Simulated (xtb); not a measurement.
# C2H6SSi (SMILES [SiH3]C1CS1): GFN2-xTB

Wanted: a geometry optimisation of C2H6SSi. 

The results are computed with xtb 6.7.1.

### Step 1. The molecule

C2H6SSi: 10 atoms, total charge 0, spin state singlet. SMILES: `[SiH3]C1CS1`. All atoms were displaced at random from a relaxed shape. The run starts from this shape.

Bond lengths: Si1–C2 1.888 Å, C2–C3 1.460 Å, C2–S4 1.784 Å, C3–S4 1.799 Å, Si1–H5 1.564 Å, Si1–H6 1.473 Å, Si1–H7 1.410 Å, C2–H8 1.139 Å, C3–H9 0.986 Å, C3–H10 0.995 Å. Some angles: Si1–C2–C3 121.7°, Si1–C2–S4 115.9°, C3–C2–S4 66.5°, C2–C3–S4 65.4°, C2–S4–C3 48.1°, Si1–C2–H8 119.5°, C3–C2–H8 116.2°, S4–C2–H8 101.3°, C2–Si1–H5 104.6°, C2–Si1–H6 107.6°.

### Step 2. A geometry optimisation at GFN2-xTB

The input, xtb.inp:

```
$opt
   hessian=lindh
$end
```

The input, mol.xyz:

```xyz
10
start
Si    -0.98879000     1.03313000     0.29659000
C      0.03819000    -0.29551000    -0.56570000
C      1.25030000    -0.84039000     0.03872000
S     -0.15941000    -1.95756000     0.05300000
H     -0.39073000     2.38642000    -0.21083000
H     -0.72494000     0.93274000     1.74234000
H     -2.37581000     0.89060000     0.08533000
H     -0.08178000    -0.45873000    -1.68651000
H      1.92423000    -1.14713000    -0.61277000
H      1.58047000    -0.46242000     0.89783000
```

Command:

```
$ xtb mol.xyz -o tight -I xtb.inp --chrg 0 --gfn 2 -P 1 > xtb.out 2> xtb.err
```

Output:

```text
* xtb version 6.7.1
[...]
          :  # basis functions                  34          :
[...]
          :  # electrons                        24          :
[...]
          :  Hamiltonian                  GFN2-xTB          :
[...]
          :  net charge                          0          :
          :  unpaired electrons                  0          :
[...]
   *** convergence criteria satisfied after 12 iterations ***
[...]
   *** GEOMETRY OPTIMIZATION CONVERGED AFTER 8 ITERATIONS ***
[...]
   *** convergence criteria satisfied after 3 iterations ***
[...]
         ::                     SUMMARY                     ::
         :::::::::::::::::::::::::::::::::::::::::::::::::::::
         :: total energy             -12.286363883665 Eh    ::
         :: gradient norm              0.000263963568 Eh/a0 ::
         :: HOMO-LUMO gap              3.500637569002 eV    ::
         ::.................................................::
         :: SCC energy               -12.414360670163 Eh    ::
         :: -> isotropic ES            0.016386609193 Eh    ::
         :: -> anisotropic ES          0.002041422399 Eh    ::
         :: -> anisotropic XC          0.008283503312 Eh    ::
         :: -> dispersion             -0.006444413260 Eh    ::
         :: repulsion energy           0.127996786498 Eh    ::
         :: add. restraining           0.000000000000 Eh    ::
         :: total charge              -0.000000000000 e     ::
         :::::::::::::::::::::::::::::::::::::::::::::::::::::
[...]
        12        2.0000           -0.3553158              -9.6686 (HOMO)
        13                         -0.2266697              -6.1680 (LUMO)
[...]
     #   Z          covCN         q      C6AA      α(0)
     1  14 Si       3.701     0.450    98.394    18.997
     2   6 C        3.748    -0.076    22.016     6.692
     3   6 C        3.806     0.002    20.542     6.452
     4  16 S        2.003    -0.244   151.499    20.716
     5   1 H        0.918    -0.089     5.210     3.570
     6   1 H        0.919    -0.074     4.738     3.404
     7   1 H        0.919    -0.076     4.791     3.423
     8   1 H        0.925     0.026     2.637     2.540
     9   1 H        0.925     0.043     2.407     2.426
    10   1 H        0.925     0.037     2.492     2.468
[...]
     #   Z sym  total        # sym  WBO       # sym  WBO       # sym  WBO
 ---------------------------------------------------------------------------
     1  14 Si   3.595 --     6 H    0.903     7 H    0.902     5 H    0.896
                             2 C    0.858
     2   6 C    3.903 --     3 C    1.035     8 H    0.983     4 S    0.947
                             1 Si   0.858
     3   6 C    3.956 --     2 C    1.035    10 H    0.982     9 H    0.977
                             4 S    0.963
     4  16 S    1.978 --     3 C    0.963     2 C    0.947
     5   1 H    0.992 --     1 Si   0.896
     6   1 H    0.995 --     1 Si   0.903
     7   1 H    0.994 --     1 Si   0.902
     8   1 H    0.999 --     2 C    0.983
     9   1 H    0.998 --     3 C    0.977
    10   1 H    0.999 --     3 C    0.982
[...]
molecular dipole:
                 x           y           z       tot (Debye)
 q only:        0.054       1.046      -0.005
   full:        0.374       0.995      -0.206       2.752
molecular quadrupole (traceless):
[...]
          | TOTAL ENERGY              -12.286363883665 Eh   |
          | GRADIENT NORM               0.000263963568 Eh/α |
          | HOMO-LUMO GAP               3.500637569002 eV   |
           -------------------------------------------------
[...]
```

Standard error:

```text
normal termination of xtb
```

It also wrote xtbopt.xyz:

```text
10
 energy: -12.286363883665 gnorm: 0.000263963568 xtb: 6.7.1
Si          -0.96697661597861        1.06300976834999        0.31381154815776
C           -0.00945099360624       -0.30499688194665       -0.58035759766274
C            1.23502786055328       -0.86190121027345       -0.00385806481249
S           -0.17824014653662       -1.95821601921206        0.15383469151998
H           -0.45217708263152        2.33489267903734       -0.19851555169081
H           -0.70614578652046        0.92678877596853        1.74435491605474
H           -2.38421675508013        0.89238970822303        0.00865388329788
H           -0.07902570465073       -0.34136373438834       -1.66310753752441
H            2.01426523312825       -1.21252804204087       -0.66846877161657
H            1.59866999132277       -0.45692504371751        0.93165248427666
```

Run time: 0.11 s. Hardware: 1 thread of Intel Xeon at 2.70GHz, shared host.

The path in brief:

```
step  energy from the first frame kept (eV)
   0                                 0.0000
   1                                -0.5571
   2                                -0.6181
   3                                -0.6238
   4                                -0.6257
   5                                -0.6266
   6                                -0.6267
   7                                -0.6268
```

After the run. Bond lengths: Si1–C2 1.894 Å, C2–C3 1.480 Å, C2–S4 1.817 Å, C3–S4 1.796 Å, Si1–H5 1.465 Å, Si1–H6 1.460 Å, Si1–H7 1.460 Å, C2–H8 1.086 Å, C3–H9 1.083 Å, C3–H10 1.082 Å. Some angles: Si1–C2–C3 120.9°, Si1–C2–S4 114.8°, C3–C2–S4 65.1°, C2–C3–S4 66.6°, C2–S4–C3 48.4°, Si1–C2–H8 117.6°, C3–C2–H8 115.4°, S4–C2–H8 111.5°, C2–Si1–H5 106.5°, C2–Si1–H6 107.7°.

### Step 3. What came out

Level: GFN2-xTB.

| quantity | value |
| --- | --- |
| total energy at the end | -12.28636 Eh |
| dipole moment | 2.75 D |
| HOMO energy | -9.67 eV |
| LUMO energy | -6.17 eV |
| HOMO–LUMO gap | 3.50 eV |
| dispersion energy | -16.92 kJ/mol |
| mean polarisability (D4 model) | 70.7 bohr³ |

In words: At the final geometry: Bond lengths: Si1–C2 1.894 Å, C2–C3 1.480 Å, C2–S4 1.817 Å, C3–S4 1.796 Å, Si1–H5 1.465 Å, Si1–H6 1.460 Å, Si1–H7 1.460 Å, C2–H8 1.086 Å, C3–H9 1.083 Å, C3–H10 1.082 Å. Some angles: Si1–C2–C3 120.9°, Si1–C2–S4 114.8°, C3–C2–S4 65.1°, C2–C3–S4 66.6°, C2–S4–C3 48.4°, Si1–C2–H8 117.6°, C3–C2–H8 115.4°, S4–C2–H8 111.5°, C2–Si1–H5 106.5°, C2–Si1–H6 107.7°. The optimisation took 8 steps and changed the energy by -0.627 eV. Mulliken charges run from -0.24 on S4 to +0.45 on Si1.
